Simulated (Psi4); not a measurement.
# MS0/STO-6G (IEF-PCM dichloromethane) run of SnO (tin(ii) oxide)

What is the vertical ionisation energy of SnO (tin(ii) oxide) at MS0/STO-6G (IEF-PCM dichloromethane)? 

The results are computed with Psi4 1.11.

6 further runs of the same task are left out: 3 that didn't finish, 3 set aside as unsound or not needed.

## Step 1: The structure to begin with

SnO has 2 atoms, charge 0, and is taken as a singlet. SMILES: `[O]=[Sn]`. The shape comes from GFN2-xTB, which is rough for such elements, and wasn't checked as a minimum.

Bond lengths: O1–Sn2 1.804 Å.

## Step 2: The energy at MS0/STO-6G (IEF-PCM dichloromethane)

Input file osn.xyz:

```xyz
2
OSn
O      0.000000     0.000000     0.000000
Sn     0.000000     0.000000     1.803580
```

Input file calc.py:

```python
import psi4

psi4.set_memory(1600000000)
psi4.set_num_threads(1)
psi4.core.set_output_file('run.log', False)

with open('osn.xyz') as f:
    atoms = ''.join(f.readlines()[2:])
molecule = psi4.geometry('0 1\n' + atoms + 'symmetry c1')

psi4.set_options({
    'basis': 'STO-6G',
    'scf_type': 'pk',
    'pcm': True,
})
psi4.pcm_helper("""
  Units = Angstrom
  Medium {
    SolverType = IEFPCM
    Solvent = Methylenechloride
  }
  Cavity {
    Type = GePol
    RadiiSet = UFF
    Scaling = False
    Area = 0.5
    Mode = Implicit
  }
""")

e, wfn = psi4.energy('ms0', return_wfn=True)
print(f'ms0 energy: {e:.10f} Eh')
```

Launch:

```
$ python calc.py
```

run.log:

```text
PCM or DDX continuum solvation does not make use of molecular symmetry: further calculations in C1 point group.

   => Loading Basis Set <=

    Name: STO-6G
    Role: ORBITAL
    Keyword: BASIS

         ---------------------------------------------------------
                                   SCF
                              RKS Reference
                        1 Threads,   1525 MiB Core
         ---------------------------------------------------------

  ==> Geometry <==

    Molecular point group: c1
    Full point group: C_inf_v

    Geometry (in Angstrom), charge = 0, multiplicity = 1:

       Center              X                  Y                   Z               Mass
    ------------   -----------------  -----------------  -----------------  -----------------
         O            0.000000000000     0.000000000000    -1.591300969321    15.994914619570
         SN           0.000000000000     0.000000000000     0.212279030679   119.902201630000

  Running in c1 symmetry.

  Rotational constants: A = ************  B =      0.36722  C =      0.36722 [cm^-1]
  Rotational constants: A = ************  B =  11008.99147  C =  11008.99147 [MHz]
  Nuclear repulsion =  117.361516687920698

  Charge       = 0
  Multiplicity = 1
  Electrons    = 58
  Nalpha       = 29
  Nbeta        = 29

  ==> Algorithm <==

  SCF Algorithm Type is PK.
  DIIS enabled.
  MOM disabled.
  Fractional occupation disabled.
  Guess Type is SAD.
  Energy threshold   = 1.00e-06
  Density threshold  = 1.00e-06
  Integral threshold = 1.00e-12

  ==> Primary Basis <==

  Basis Set: STO-6G
    Blend: STO-6G
    Number of shells: 14
    Number of basis functions: 32
    Number of Cartesian functions: 34
    Spherical Harmonics?: true
    Max angular momentum: 2

  ==> DFT Potential <==

   => LibXC <=

    Version 7.1.2

   => Composite Functional: MGGA_MS0 <=

    MGGA_MS0 Meta-GGA XC Functional

    Deriv               =              1
    GGA                 =           TRUE
    Meta                =           TRUE

    Exchange Hybrid     =          FALSE
    MP2 Hybrid          =          FALSE

   => Exchange Functionals <=

    1.0000    XC_MGGA_X_MS0

   => Correlation Functionals <=

    1.0000   XC_GGA_C_REGTPSS

   => LibXC Density Thresholds  <==

    XC_GGA_C_REGTPSS:  1.00E-15
    XC_MGGA_X_MS0:  1.00E-15

   => Molecular Quadrature <=

    Radial Scheme          =       TREUTLER
    Pruning Scheme         =           NONE
    Nuclear Scheme         =       TREUTLER

    Blocking Scheme        =         OCTREE
    BS radius alpha        =              1
    Pruning alpha          =              1
    Radial Points          =             75
    Spherical Points       =            302
    Total Points           =          40968
    Total Blocks           =            375
    Max Points             =            255
    Max Functions          =             32
    Weights Tolerance      =       1.00E-15

  **PSI4:PCMSOLVER Interface Active**

-----------------------------------------------------------------------
   PCMSolver: An Open Source API for the Polarizable Continuum Model
                   PCMSolver undefined+0c386ac

 Source repository:
 Documentation:
 PCMSolver initialized on: Tuesday, 08 December 2026 06:36 PM
-----------------------------------------------------------------------

~~~~~~~~~~ PCMSolver ~~~~~~~~~~
Using CODATA 2010 set of constants.
Input parsing done API-side
========== Cavity
Atomic radii set:
Cavity type: GePol
Average tesserae area = 0.5 Ang^2
Solvent probe radius = 2.27 Ang
Number of spheres = 2 [initial = 2; added = 0]
Number of finite elements = 168 (0 pruned)
Number of irreducible finite elements = 168
============ Spheres list (in Angstrom)
 Sphere   on   Radius   Alpha       X            Y            Z
-------- ---- -------- ------- -----------  -----------  -----------
   1      O    1.7500   1.00     0.000000     0.000000     -1.591301
   2      Sn    2.1960   1.00     0.000000     0.000000     0.212279
========== Static solver
Solver Type: IEFPCM, isotropic
PCM matrix hermitivitized
============ Medium
Medium initialized from solvent built-in data.
Solvent name:          Methylenechloride
Static  permittivity = 8.93
Optical permittivity = 2.02
Solvent radius =       2.27 Ang
.... Inside
Green's function type: vacuum
.... Outside
Green's function type: uniform dielectric
Permittivity = 8.93

  ==> Integral Setup <==

  Using in-core PK algorithm.
   Calculation information:
      Number of atoms:                   2
      Number of AO shells:              14
      Number of primitives:             84
      Number of atomic orbitals:        34
      Number of basis functions:        32

      Integral cutoff                 1.00e-12
      Number of threads:                 1

  Performing in-core PK
  Using 279312 doubles for integral storage.
  We computed 4985 shell quartets total.
  Whereas there are 5565 unique shell quartets.

  ==> DiskJK: Disk-Based J/K Matrices <==

    J tasked:                  Yes
    K tasked:                   No
    wK tasked:                  No
    Memory [MiB]:             1076
    Schwarz Cutoff:          1E-12

  Cached 100.0% of DFT collocation blocks in 0.066 [GiB].

  Minimum eigenvalue in the overlap matrix is 3.3268044248E-01.
  Reciprocal condition number of the overlap matrix is 1.8873397680E-01.
    Using symmetric orthogonalization.

  ==> Pre-Iterations <==

  SCF Guess: Superposition of Atomic Densities via on-the-fly atomic UHF (no occupation information).

   -------------------------
    Irrep   Nso     Nmo
   -------------------------
     A         32      32
   -------------------------
    Total      32      32
   -------------------------

  ==> Iterations <==

                        Total Energy        Delta E     RMS |[F,P]|

   @RKS iter SAD: -6068.79877127810687   -6.06880e+03   0.00000e+00
   @RKS iter   1: -6070.66221436337582   -1.86344e+00   2.51300e-02 DIIS/ADIIS
   @RKS iter   2: -6070.29928986926370    3.62924e-01   1.79223e-02 DIIS/ADIIS
   @RKS iter   3: -6069.89533799548371    4.03952e-01   3.94552e-02 DIIS/ADIIS
   @RKS iter   4: -6070.58561274381645   -6.90275e-01   2.70179e-02 DIIS/ADIIS
   @RKS iter   5: -6070.53055648265581    5.50563e-02   2.84450e-02 DIIS/ADIIS
   @RKS iter   6: -6071.01715336827056   -4.86597e-01   9.11231e-03 DIIS/ADIIS
   @RKS iter   7: -6071.06809546509612   -5.09421e-02   2.87069e-03 DIIS/ADIIS
   @RKS iter   8: -6071.07472530131326   -6.62984e-03   1.42147e-04 DIIS/ADIIS
   @RKS iter   9: -6071.07474047917094   -1.51779e-05   1.70379e-05 DIIS
   @RKS iter  10: -6071.07474069794989   -2.18779e-07   1.90025e-06 DIIS
   @RKS iter  11: -6071.07474070070657   -2.75668e-09   3.08661e-08 DIIS
  Energy and wave function converged.

  ==> Post-Iterations <==

   Electrons on quadrature grid:
      Ntotal   =   57.9999926186 ; deviation = -7.381e-06

    Orbital Energies [Eh]
    ---------------------

    Doubly Occupied:

       1A   -1028.876471     2A   -147.235915     3A   -141.574049
       4A   -141.574049     5A   -141.573796     6A    -25.926619
       7A    -24.697750     8A    -24.697750     9A    -24.695918
      10A    -18.812976    11A    -16.753055    12A    -16.753055
      13A    -16.751585    14A    -16.751445    15A    -16.751445
      16A     -3.711199    17A     -2.850400    18A     -2.850400
      19A     -2.842682    20A     -0.799489    21A     -0.411915
      22A     -0.408857    23A     -0.408856    24A     -0.407080
      25A     -0.407080    26A     -0.202801    27A     -0.121762
      28A     -0.121762    29A     -0.095684

    Virtual:

      30A      0.051831    31A      0.051831    32A      0.276592

    Final Occupation by Irrep:
              A
    DOCC [    29 ]
    NA   [    29 ]
    NB   [    29 ]

  @RKS Final Energy: -6071.07474070070657

   => Energetics <=

    Nuclear Repulsion Energy =            117.3615166879206981
    One-Electron Energy =               -8629.3981811578942143
    Two-Electron Energy =                2612.1473689630529407
    DFT Exchange-Correlation Energy =    -171.1799798579968410
    Empirical Dispersion Energy =           0.0000000000000000
    VV10 Nonlocal Energy =                  0.0000000000000000
    PCM Polarization Energy =              -0.0054653357894483
    Total Energy =                      -6071.0747407007065704

Computation Completed

Properties will be evaluated at   0.000000,   0.000000,   0.000000 [a0]

Properties computed using the SCF density matrix

 Multipole Moments:

 ------------------------------------------------------------------------------------
     Multipole            Electronic (a.u.)      Nuclear  (a.u.)        Total (a.u.)
 ------------------------------------------------------------------------------------

 L = 1.  Multiply by 2.5417464519 to convert [e a0] to [Debye]
 Dipole X            :         -0.0000000            0.0000000           -0.0000000
 Dipole Y            :         -0.0000000            0.0000000           -0.0000000
 Dipole Z            :          4.3945916           -3.9995226            0.3950690
 Magnitude           :                                                    0.3950690

 ------------------------------------------------------------------------------------

	total time  =          4 seconds =       0.07 minutes
```

The script printed:

```text
ms0 energy: -6071.0747407007 Eh
```

Wall time 5.1 s (1 thread of Intel Xeon Platinum 8488C (Sapphire Rapids), shared host); peak memory 0.27 GiB.

[end of part 1 of 2]
